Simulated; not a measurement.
**Al5InSb6: properties of a relaxed candidate**

The task, for Al5InSb6: see whether it has a gap, which orbitals make up the states near it and how charge is shared, tighten the relaxation and compute its phonons.

Program: an electronic-structure code. Level of theory: DFT PBE, scalar-relativistic, plane waves, PAW. These are calculated values, not measurements.

**1. The system as given**

The structure is tetragonal, space group P-4m2 (No. 115). The conventional cell has a = 4.450 Å, b = 4.450 Å, c = 18.857 Å, α = 90.00°, β = 90.00°, γ = 90.00°. Around Al (site symmetry 2mm) lie 4 Sb at 2.70 to 2.71 Å. Around Al (site symmetry 2mm) lie 4 Sb at 2.71 Å. Around Al (site symmetry -4m2) lie 4 Sb at 2.71 Å. Around In (site symmetry -4m2) lie 4 Sb at 2.83 Å. Around Sb (site symmetry 2mm) lie 4 Al at 2.71 Å. Sb (site symmetry 2mm) has 2 Al at 2.70 Å and 2 In at 2.83 Å in its first shell of neighbours.

Coordinates:

```
CELL_PARAMETERS angstrom
4.45004 0.00000 0.00000
0.00000 4.45004 0.00000
0.00000 0.00000 18.85658
ATOMIC_POSITIONS crystal
Al 0.00000 0.00000 0.82656
Al 0.50000 0.50000 0.66319
Al 0.00000 0.00000 0.50000
Al 0.50000 0.50000 0.33681
Al 0.00000 0.00000 0.17344
In 0.50000 0.50000 0.00000
Sb 0.50000 0.00000 0.74483
Sb 0.00000 0.50000 0.58159
Sb 0.50000 0.00000 0.41841
Sb 0.00000 0.50000 0.25517
Sb 0.50000 0.00000 0.09279
Sb 0.00000 0.50000 0.90721
```

It is the end of an earlier relaxation with the same method, from a generated guess; it is a trial structure. At a tolerance of 0.02 Å it has space group P-4m2 (No. 115); it has 31.12 Å³/atom, an uncorrected energy of -0.16 eV/atom over the elements.

**2. Electronic structure at the relaxed geometry**

input.yaml reads:

```yaml
crystal:
  lattice:
    - [4.4500397, 0.0, 0.0]
    - [0.0, 4.4500397, 0.0]
    - [0.0, 0.0, 18.8565787]
  atoms:
    - { symbol: Al, position: [0.0, 0.0, 0.826562] }
    - { symbol: Al, position: [0.5, 0.5, 0.663194] }
    - { symbol: Al, position: [0.0, 0.0, 0.5] }
    - { symbol: Al, position: [0.5, 0.5, 0.336806] }
    - { symbol: Al, position: [0.0, 0.0, 0.173438] }
    - { symbol: In, position: [0.5, 0.5, 0.0] }
    - { symbol: Sb, position: [0.5, 0.0, 0.744827] }
    - { symbol: Sb, position: [0.0, 0.5, 0.581586] }
    - { symbol: Sb, position: [0.5, 0.0, 0.418414] }
    - { symbol: Sb, position: [0.0, 0.5, 0.255173] }
    - { symbol: Sb, position: [0.5, 0.0, 0.092788] }
    - { symbol: Sb, position: [0.0, 0.5, 0.907212] }
basis:
  ecutwfc: 420
kpoints:
  mp_grid: { grid: [6, 6, 2] }
  band_path:
    path:
      - [[0.0, 0.0, 0.0], [0.0, 0.5, 0.0], [0.5, 0.5, 0.0], [0.0, 0.0, 0.0], [0.0, 0.0, 0.5], [0.0, 0.5, 0.5], [0.5, 0.5, 0.5], [0.0, 0.0, 0.5]]
      - [[0.0, 0.5, 0.0], [0.0, 0.5, 0.5]]
      - [[0.5, 0.5, 0.0], [0.5, 0.5, 0.5]]
    npoints: 10
hamiltonian:
  xc: pbe
scf:
  occupations: { method: gaussian, width: 0.02 }
  n_extra_bands: 30
output:
  forces: true
  stress: true
  eigenvalues: true
  populations: true
  dos: { projected: true, de: 0.02, nscf_kmesh: { grid: [9, 9, 3] } }
  bader: false
  write_density: true
  write_potential: true
  elf: true
  volumetric_format: npy
```

Started as:

```
$ dft run input.yaml --threads 4 --pin off --max-ram 8192MiB --backend cpu --events-out ev --progress --plain --runs-dir out
```

Standard output:

```text
Warning: RAYON_NUM_THREADS=4 ignored (pool sized by the plan → 4); use --threads N
scf.n_extra_bands = 30 over 59 filled bands (N_el = 118.0): the run solves 89 bands
Engine: dft, x86_64-unknown-linux-gnu
Pseudopotentials: kind: paw
Pseudopotential: Al, paw, valence charge 3, recommended cutoff 420 eV (normal), Al.paw
Pseudopotential: In, paw, valence charge 13, recommended cutoff 420 eV (normal), In.paw
Pseudopotential: Sb, paw, valence charge 15, recommended cutoff 420 eV (normal), Sb.paw
Functional definition: PBE
  parameter kappa = 0.804
  parameter beta = 0.06672455060314922
  exchange = pbe_x(kappa = kappa, mu = beta*pi^2/3)
  correlation = pbe_c(beta = beta)
Crystal: 12 atoms, lattice volume = 373.414 Å³
Basis set: ecut = 420 eV, 7367 PW (Γ), exchange–correlation on 60×60×256 points (8 copies of the dense FFT grid, shifted against one another)
Bands: 89, of which v1, the nominal top of the filled ones, is band 59 counted from 1 (58 counted from 0)
Symmetry: 8 space group operations
Space group: P-4m2 (ITA 115), of the structure as read, at distance tolerance 7.2e-5 Å
k-points: 20 of 72
Non-local potential: Al, projectors of the file, l = 0: 2, l = 1: 2, l = 2: 1
Non-local potential: In, projectors of the file, l = 0: 2, l = 1: 2, l = 2: 2, l = 3: 2
Non-local potential: Sb, projectors of the file, l = 0: 2, l = 1: 2, l = 2: 2, l = 3: 2
PAW form: soft (Blöchl's): semilocal exchange-correlation on the pseudo side does not see the compensation charge
PAW one-centre angular grid: Al, 110 points (default); XC on 64 Gauss nodes
PAW one-centre angular grid: In, 590 points (default); XC on 64 Gauss nodes
PAW one-centre angular grid: Sb, 590 points (default); XC on 64 Gauss nodes
Initial density: superposition of atomic densities (neutral atoms: chi_scale 0, normalization atom), corrected by the library's trained network
Initial wavefunctions: pseudopotential atomic-orbital guess
Functional: x = pbe(κ = 0.804, μ = 0.2195149727645171), c = pbe(β = 0.06672455060314922)
SCF iter   1: F=—  HF=-47194.177206 eV  |F-HF|=—  |Δ(HF+E_count)|=         —  Δρ=1.74e-3  dr2=2.29e-2  ethr=1.77e-3  ⟨swp⟩=6.8  Hψ=8149  notcnv=0  defer=201
preconditioner: auto → Resta (q_TF=auto, 2.252 Å⁻¹)  ε∞=2.8  [insulator: Δε(μ)=0.875 eV  Ē_g=10.797 eV  σ=0.020 eV  W_gap=1.00  n_scr=84 (ndim 8)  ℏωp=14.6 eV  f_vac=0.032  D(μ)=0.00/eV (n_scr^D=0)  ε∞_Penn≈2.8]
SCF iter   2: F=—  HF=-47194.169181 eV  |F-HF|=—  |Δ(HF+E_count)|=   8.03e-3  Δρ=1.01e-3  dr2=7.95e-3  ethr=1.94e-5  ⟨swp⟩=2.0  Hψ=3099  notcnv=0  defer=473
SCF iter   3: F=—  HF=-47194.169319 eV  |F-HF|=—  |Δ(HF+E_count)|=   1.38e-4  Δρ=5.74e-4  dr2=2.70e-3  ethr=6.73e-6  ⟨swp⟩=2.4  Hψ=2597  notcnv=0  defer=473
SCF iter   4: F=—  HF=-47194.168815 eV  |F-HF|=—  |Δ(HF+E_count)|=   5.04e-4  Δρ=2.39e-4  dr2=4.63e-4  ethr=2.29e-6  ⟨swp⟩=2.5  Hψ=2091  notcnv=0  defer=473
SCF iter   5: F=—  HF=-47194.168821 eV  |F-HF|=—  |Δ(HF+E_count)|=   6.12e-6  Δρ=9.90e-5  dr2=1.95e-4  ethr=3.92e-7  ⟨swp⟩=3.0  Hψ=2480  notcnv=0  defer=473
SCF iter   6: F=—  HF=-47194.168866 eV  |F-HF|=—  |Δ(HF+E_count)|=   4.43e-5  Δρ=4.23e-5  dr2=3.59e-5  ethr=1.66e-7  ⟨swp⟩=2.0  Hψ=1584  notcnv=0  defer=473
SCF iter   7: F=—  HF=-47194.168935 eV  |F-HF|=—  |Δ(HF+E_count)|=   6.96e-5  Δρ=2.59e-5  dr2=4.42e-6  ethr=3.04e-8  ⟨swp⟩=2.0  Hψ=1863  notcnv=0  defer=476
SCF iter   8: F=—  HF=-47194.168936 eV  |F-HF|=—  |Δ(HF+E_count)|=   8.51e-7  Δρ=1.40e-5  dr2=6.19e-7  ethr=3.75e-9  ⟨swp⟩=2.0  Hψ=1677  notcnv=0  defer=476
SCF iter   9: F=-47194.168936 eV  HF=-47194.168936 eV  |F-HF|=8.80e-9  |Δ(HF+E_count)|=   1.13e-7  Δρ=1.63e-6  dr2=1.74e-8  ethr=8.47e-11  ⟨swp⟩=19.6  Hψ=16371  notcnv=0
SCF 1 converged in 9 iterations: F = -47194.168936 eV  dr2 = 1.74e-8
NSCF: frozen V_eff on 93 k-points
NSCF: frozen V_eff on 30 k-points
SCF converged after 9 iterations
Free energy (F): -47194.168936 eV
Harris-Foulkes:  -47194.168936 eV  (|F-HF|=8.80e-9)
Internal energy: -47194.168936 eV  (E = F + TS)
E sigma→0 (E₀):  -47194.168936 eV
Fermi energy:    6.435148 eV
--- Per-component energies (eV) ---
  E_band       = -1338.176782
  E_kinetic    = 1593.571323
  E_local      = -13757.333010  (includes V_loc(G=0)·N_el)
  E_nonlocal   = 2599.834334
  E_hartree    = 6173.710270
  E_xc         = -1238.352923
  E_vxc        = -813.689591  (∫ρ·V_xc dr)
  E_paw        = -33954.379587  (= ΣΔE_a)
  E_vpaw       = -3307.978047  (= ΣTr[D̂ρ^β])
  E_aug_tail   = 0.000006  (compensation charges beyond the density's cutoff)
  E_ewald      = -8611.219348
  E_smearing   = -0.000000  (= −TS)
  E_closure    = -0.000000  (closes the sum)
  Σ components = -47194.168936   (vs F -47194.168936, Δ=0.00e0)
--- Forces (eV/Å), atoms counted from 1 ---
  atom   1  Al     0.00000000     0.00000000    -0.00256650
  atom   2  Al     0.00000000     0.00000000     0.00099833
  atom   3  Al     0.00000000     0.00000000     0.00000000
  atom   4  Al     0.00000000     0.00000000    -0.00099833
  atom   5  Al     0.00000000     0.00000000     0.00256650
  atom   6  In     0.00000000     0.00000000     0.00000000
  atom   7  Sb     0.00000000     0.00000000     0.00043649
  atom   8  Sb    -0.00000000     0.00000000     0.00015465
  atom   9  Sb    -0.00000000     0.00000000    -0.00015465
  atom  10  Sb     0.00000000     0.00000000    -0.00043649
  atom  11  Sb     0.00000000     0.00000000    -0.00118626
  atom  12  Sb    -0.00000000     0.00000000     0.00118626
  max |Σ_I F_I| component: 2.30e-27 eV/Å
--- Stress (GPa, compression-positive) ---
       -0.006143       0.000000      -0.000000
        0.000000      -0.006143       0.000000
       -0.000000       0.000000      -0.001464
  P = ⅓ Tr σ = -0.0046 GPa (-0.046 kbar)
--- Band table (eV; the first three rows and the last of 20) ---
  k-point 0: bands = ["-22.2765", "-22.2765", "-22.2702", "-22.2694", "-22.2619", "-22.2619", "-22.2529", "-22.2528", "-22.2526", "-22.2518", "-22.2499", "-22.2499", "-22.2492", "-22.2492", "-22.2477", "-22.2477", "-22.2476", "-22.2471", "-22.2453", "-22.2453", "-22.2448", "-22.2448", "-22.2351", "-22.2343", "-22.2334", "-22.2322", "-22.2322", "-22.2322", "-22.2298", "-22.2297", "-8.3762", "-8.3104", "-8.3104", "-8.2614", "-8.2610", "-4.5153", "-4.2141", "-4.1692", "-3.3541", "-3.3331", "-2.6679", "0.5287", "1.5817", "1.7739", "3.7685", "3.8039", "3.8039", "3.9191", "4.1075", "4.1075", "4.2877", "4.2877", "5.0761", "5.0761", "5.2601", "5.2601", "5.9199", "5.9940", "5.9940", "6.8760", "7.1671", "7.2288", "7.4140", "7.4385", "8.0317", "8.0515", "8.3688", "8.3989", "8.8802", "8.9124", "9.0330", "9.0330", "9.0917", "10.2577", "10.2577", "10.2974", "10.2974", "11.8734", "12.0727", "12.2533", "12.4545", "12.4545", "12.5692", "12.5692", "13.2634", "13.5022", "13.6552", "13.7678", "13.7812"]
  k-point 1: bands = ["-22.2765", "-22.2765", "-22.2702", "-22.2694", "-22.2619", "-22.2619", "-22.2529", "-22.2528", "-22.2526", "-22.2518", "-22.2499", "-22.2499", "-22.2492", "-22.2492", "-22.2477", "-22.2477", "-22.2476", "-22.2471", "-22.2453", "-22.2453", "-22.2448", "-22.2448", "-22.2351", "-22.2343", "-22.2334", "-22.2322", "-22.2322", "-22.2322", "-22.2298", "-22.2297", "-8.3762", "-8.3104", "-8.3104", "-8.2614", "-8.2610", "-4.4563", "-4.4077", "-3.8336", "-3.7964", "-2.8843", "-2.8829", "0.7621", "0.9755", "2.6148", "2.7931", "3.8384", "3.8384", "3.9808", "3.9808", "4.5338", "4.5338", "4.7258", "4.7258", "4.9877", "5.0804", "5.6094", "5.6094", "5.8282", "5.8282", "7.1356", "7.1890", "7.5363", "7.5454", "7.6517", "7.7267", "7.8046", "8.0172", "8.7114", "8.7940", "8.9770", "8.9872", "9.3922", "9.3922", "9.4222", "9.4222", "11.3133", "11.3133", "11.3973", "11.3973", "12.0292", "12.4371", "12.6424", "12.7543", "12.9312", "12.9641", "13.5091", "13.5769", "13.5769", "13.7099"]
  k-point 2: bands = ["-22.2767", "-22.2765", "-22.2697", "-22.2689", "-22.2622", "-22.2619", "-22.2526", "-22.2521", "-22.2520", "-22.2512", "-22.2499", "-22.2496", "-22.2486", "-22.2486", "-22.2480", "-22.2479", "-22.2475", "-22.2474", "-22.2456", "-22.2453", "-22.2453", "-22.2449", "-22.2348", "-22.2341", "-22.2334", "-22.2324", "-22.2320", "-22.2320", "-22.2300", "-22.2299", "-8.3706", "-8.3188", "-8.3099", "-8.2632", "-8.2597", "-4.3564", "-4.0702", "-4.0227", "-3.2660", "-3.2504", "-2.6688", "0.6077", "1.3672", "1.5359", "2.9246", "3.0198", "3.2335", "3.7611", "3.8984", "3.9504", "4.2339", "4.4004", "4.4130", "5.1163", "5.2331", "5.3023", "5.3187", "5.4404", "5.9202", "7.4194", "7.7095", "7.7474", "7.9339", "7.9846", "8.0714", "8.6084", "9.0015", "9.0735", "9.1499", "9.1905", "9.1925", "9.3941", "9.9003", "10.0749", "10.1051", "10.6130", "10.7717", "11.1791", "11.2576", "11.7165", "11.8004", "12.3965", "12.6056", "12.7067", "13.0357", "13.2500", "13.2634", "13.3591", "13.3863"]
  k-point 19: bands = ["-22.2779", "-22.2764", "-22.2659", "-22.2659", "-22.2638", "-22.2625", "-22.2518", "-22.2516", "-22.2497", "-22.2497", "-22.2495", "-22.2487", "-22.2487", "-22.2481", "-22.2467", "-22.2467", "-22.2459", "-22.2458", "-22.2452", "-22.2450", "-22.2439", "-22.2439", "-22.2347", "-22.2347", "-22.2328", "-22.2328", "-22.2310", "-22.2310", "-22.2303", "-22.2303", "-8.3573", "-8.3573", "-8.2884", "-8.2807", "-8.2503", "-2.7273", "-2.7273", "-2.7126", "-2.7126", "-2.5446", "-2.5446", "0.5601", "0.5758", "0.5866", "0.6189", "0.7353", "0.7360", "3.0780", "3.1236", "3.3764", "3.3764", "3.5782", "3.6333", "3.7049", "3.7111", "3.7111", "3.7271", "3.7611", "3.7611", "7.5226", "7.6603", "7.6603", "7.7348", "7.7348", "7.8639", "7.8904", "8.1355", "9.9540", "9.9540", "10.0552", "10.1567", "10.3642", "10.3642", "10.7362", "10.8574", "13.3813", "13.3813", "13.5025", "13.5025", "13.6568", "13.7049", "13.7367", "13.7514", "14.5970", "14.7249", "14.7873", "14.8092", "14.8300", "15.6634"]
--- Löwdin populations: 12 sites ---
  site symbol       q [e]
     0     Al      2.9658
     1     Al      2.9667
     2     Al      2.9659
     3     Al      2.9667
     4     Al      2.9658
     5     In     13.0249
     6     Sb     14.9830
     7     Sb     14.9825
     8     Sb     14.9825
     9     Sb     14.9830
    10     Sb     14.9583
    11     Sb     14.9583
  spilling = 0.002514 (of n_electrons = 118.000000)
```

It took 2 min on 4 threads of AMD EPYC 7R43 (Zen 3), shared host; peak memory 2.2 GiB.

By site:

```
atom  Löwdin electrons
 Al1              2.97
 Al2              2.97
 Al3              2.97
 Al4              2.97
 Al5              2.97
 In6             13.02
 Sb7             14.98
 Sb8             14.98
 Sb9             14.98
Sb10             14.98
Sb11             14.96
Sb12             14.96
```

The Löwdin counts miss 0.30 of the 118 electrons, which the atomic orbitals do not span, so they are no charges.

bands.tsv at the labelled points (eV, zero at the valence-band top; the bands nearest the gap):

```
point  band 56  band 57  band 58  band 59  band 60  band 61  band 62  band 63
    Γ    -0.73    -0.07     0.00     0.00     0.88     1.17     1.24     1.42
    X    -1.05    -1.05    -1.03    -0.47     1.43     1.52     1.57     1.57
    M    -2.16    -2.11    -2.11    -2.07     1.21     1.29     1.29     1.57
    Γ    -0.73    -0.07     0.00     0.00     0.88     1.17     1.24     1.42
    Z    -0.38    -0.38    -0.17    -0.17     1.14     1.20     1.54     1.55
    R    -1.02    -0.92    -0.90    -0.47     0.97     1.10     2.08     2.13
    A    -2.28    -2.27    -2.23    -2.23     1.53     1.67     1.67     1.74
    Z    -0.38    -0.38    -0.17    -0.17     1.14     1.20     1.54     1.55
    X    -1.05    -1.05    -1.03    -0.47     1.43     1.52     1.57     1.57
    R    -1.02    -0.92    -0.90    -0.47     0.97     1.10     2.08     2.13
    M    -2.16    -2.11    -2.11    -2.07     1.21     1.29     1.29     1.57
    A    -2.28    -2.27    -2.23    -2.23     1.53     1.67     1.67     1.74
```

Highest filled and lowest empty level along the path:

```
distance (1/Å)  highest filled (eV)  lowest empty (eV)
          0.00                 0.00               0.88
          0.28                -0.11               1.49
          0.56                -0.40               1.16
          0.85                -0.82               1.67
          1.13                -1.72               1.75
          1.41                -2.07               1.21
          1.81                -1.30               1.46
          2.21                -0.34               1.75
          2.44                -0.01               0.94
          2.51                -0.09               1.15
          2.58                -0.17               1.14
          2.86                -0.20               1.48
          3.14                -0.40               1.21
          3.42                -0.86               1.48
          3.71                -1.73               1.47
          3.99                -2.23               1.53
          4.39                -1.19               1.88
          4.79                -0.09               1.74
          5.00                -0.47               1.39
          5.07                -0.47               1.13
          5.14                -0.47               0.97
          5.19                -2.08               1.23
          5.25                -2.16               1.37
          5.32                -2.23               1.53
```

Counts of states by energy window (eV from the valence-band top), total and by projection:

| from | to | total | Al 3s | Al 3p | In 5p | Sb 5s | Sb 5p |
| --- | --- | --- | --- | --- | --- | --- | --- |
| -8 | -7 | 0.00 | 0.00 | 0.00 | 0.00 | 0.00 | 0.00 |
| -7 | -6 | 0.00 | 0.00 | 0.00 | 0.00 | 0.00 | 0.00 |
| -6 | -5 | 4.99 | 1.62 | 0.28 | 0.05 | 0.13 | 2.31 |
| -5 | -4 | 4.62 | 1.42 | 0.38 | 0.06 | 0.37 | 2.16 |
| -4 | -3 | 2.39 | 0.36 | 0.46 | 0.05 | 0.20 | 1.24 |
| -3 | -2 | 9.21 | 0.33 | 2.78 | 0.44 | 0.19 | 5.33 |
| -2 | -1 | 10.92 | 0.19 | 2.92 | 0.57 | 0.10 | 7.01 |
| -1 | 0 | 3.87 | 0.02 | 0.66 | 0.28 | 0.02 | 2.82 |
| 0 | 1 | 0.00 | 0.00 | 0.00 | 0.00 | 0.00 | 0.00 |
| 1 | 2 | 5.05 | 0.90 | 1.43 | 0.22 | 0.63 | 1.15 |
| 2 | 3 | 8.65 | 1.58 | 2.42 | 0.43 | 0.85 | 2.20 |
| 3 | 4 | 10.26 | 0.65 | 4.35 | 0.88 | 0.54 | 2.21 |
| 4 | 5 | 9.84 | 0.39 | 3.60 | 0.81 | 0.30 | 2.32 |
| 5 | 6 | 7.81 | 0.33 | 2.39 | 0.54 | 0.29 | 1.71 |

Below -8 eV lie 82 or so more states.

Density in a lattice plane of the grid's cell (edges 4.45 and 18.86 Å, at 0.500 of the third edge), which holds Al and In and Sb.

Ten even steps from ' ' (0.01 e/Å³) to '@' (20.02 e/Å³):
```
            
@@          
            
            
            
            
            
++          
..          
            
            
            
            
            
@@          
            
            
            
            
      **    
```
Columns run along the first of these edges and rows up along the second, over one cell in 6 and 20 even steps from the bottom left corner. Atoms in the plane (fractional): Al at (0.50, 0.66), Al at (0.50, 0.34), In at (0.50, 0.00), Sb at (0.00, 0.58), Sb at (0.00, 0.26), Sb at (0.00, 0.91).

ELF in the same plane.

Ten even steps from ' ' (0.00) to '@' (0.90):
```
--++--::--++
  --++..++--
==++::  ::++
..          
    ..::..  
  ..--::--..
++%%##::##%%
  --%%++%%--
..====  ====
++--      --
            
    --++--  
==++--::--++
--**@@::@@**
  --**::**--
==++::  ::++
::          
    ......  
  ..::::::..
==--::  ::--
```
Columns run along the first of these edges and rows up along the second, over one cell in 6 and 20 even steps from the bottom left corner. Atoms in the plane (fractional): Al at (0.50, 0.66), Al at (0.50, 0.34), In at (0.50, 0.00), Sb at (0.00, 0.58), Sb at (0.00, 0.26), Sb at (0.00, 0.91).

Both are smooth fields of the valence electrons: close to the nuclei they are not physical.

The highest ELF values outside the cores: 0.92 on the Al–Sb line, 1.1 Å from Al; 0.67 on the Sb–In line, 1.4 Å from Sb.

**3. A run with other settings**

input.yaml reads:

```yaml
crystal:
  lattice:
    - [4.4500397, 0.0, 0.0]
    - [0.0, 4.4500397, 0.0]
    - [0.0, 0.0, 18.8565787]
  atoms:
    - { symbol: Al, position: [0.0, 0.0, 0.826562] }
    - { symbol: Al, position: [0.5, 0.5, 0.663194] }
    - { symbol: Al, position: [0.0, 0.0, 0.5] }
    - { symbol: Al, position: [0.5, 0.5, 0.336806] }
    - { symbol: Al, position: [0.0, 0.0, 0.173438] }
    - { symbol: In, position: [0.5, 0.5, 0.0] }
    - { symbol: Sb, position: [0.5, 0.0, 0.744827] }
    - { symbol: Sb, position: [0.0, 0.5, 0.581586] }
    - { symbol: Sb, position: [0.5, 0.0, 0.418414] }
    - { symbol: Sb, position: [0.0, 0.5, 0.255173] }
    - { symbol: Sb, position: [0.5, 0.0, 0.092788] }
    - { symbol: Sb, position: [0.0, 0.5, 0.907212] }
basis:
  ecutwfc: 420
kpoints:
  mp_grid: { grid: [6, 6, 2] }
hamiltonian:
  xc: pbe
scf:
  occupations: { method: cold, width: 0.15 }
output:
  forces: true
  eigenvalues: true
  stress: true
total_charge: -1
```

Started as:

```
$ dft run input.yaml --threads 4 --pin off --max-ram 8192MiB --backend cpu --events-out ev --progress --plain --runs-dir out
```

Standard output, cut to the lines that bear on the results:

```text
Warning: RAYON_NUM_THREADS=4 ignored (pool sized by the plan → 4); use --threads N
[...]
[... 5 set-up lines as earlier in the session ...]
[...]
Crystal: 12 atoms, lattice volume = 373.414 Å³
[...]
  atom   5  Al    -0.00000000     0.00000000     0.01965250
  atom   6  In     0.00000000     0.00000000     0.00000000
  atom   7  Sb    -0.00000000     0.00000000     0.00236863
  atom   8  Sb    -0.00000000     0.00000000    -0.00656323
[...]
--- Stress (GPa, compression-positive) ---
        0.062399       0.000000       0.000000
        0.000000       0.062399       0.000000
        0.000000       0.000000      -0.203289
  P = ⅓ Tr σ = -0.0262 GPa (-0.262 kbar)
--- Band table (eV; the first three rows and the last of 20) ---
[...]
```

Wall time 16 s (4 threads of AMD EPYC 7R43 (Zen 3), shared host); peak memory 1.1 GiB.

**4. Checking the result**

The run converged and reported no error. Convergence says nothing about whether the input makes sense.

Look at the input: total_charge is -1. The net charge is not the one intended, so the run treats another number of electrons.

To undo it: delete total_charge (the default then holds).

```
    run     ending   energy change  pressure (GPa)  gap (eV)  force (eV/Å)  cycles   time
 step 2  converged               -             0.0      0.88          0.00       9  2 min
altered  converged  not comparable             0.0      0.00          0.20       9   16 s
```

Total energies don't compare across a change of charge; the Fermi level moves into a band, so no gap parts filled from empty levels (it was 0.88 eV) and the largest force goes from 0.00 to 0.20 eV/Å. The smearing changed too.

(Part 1 of 3 ends here.)
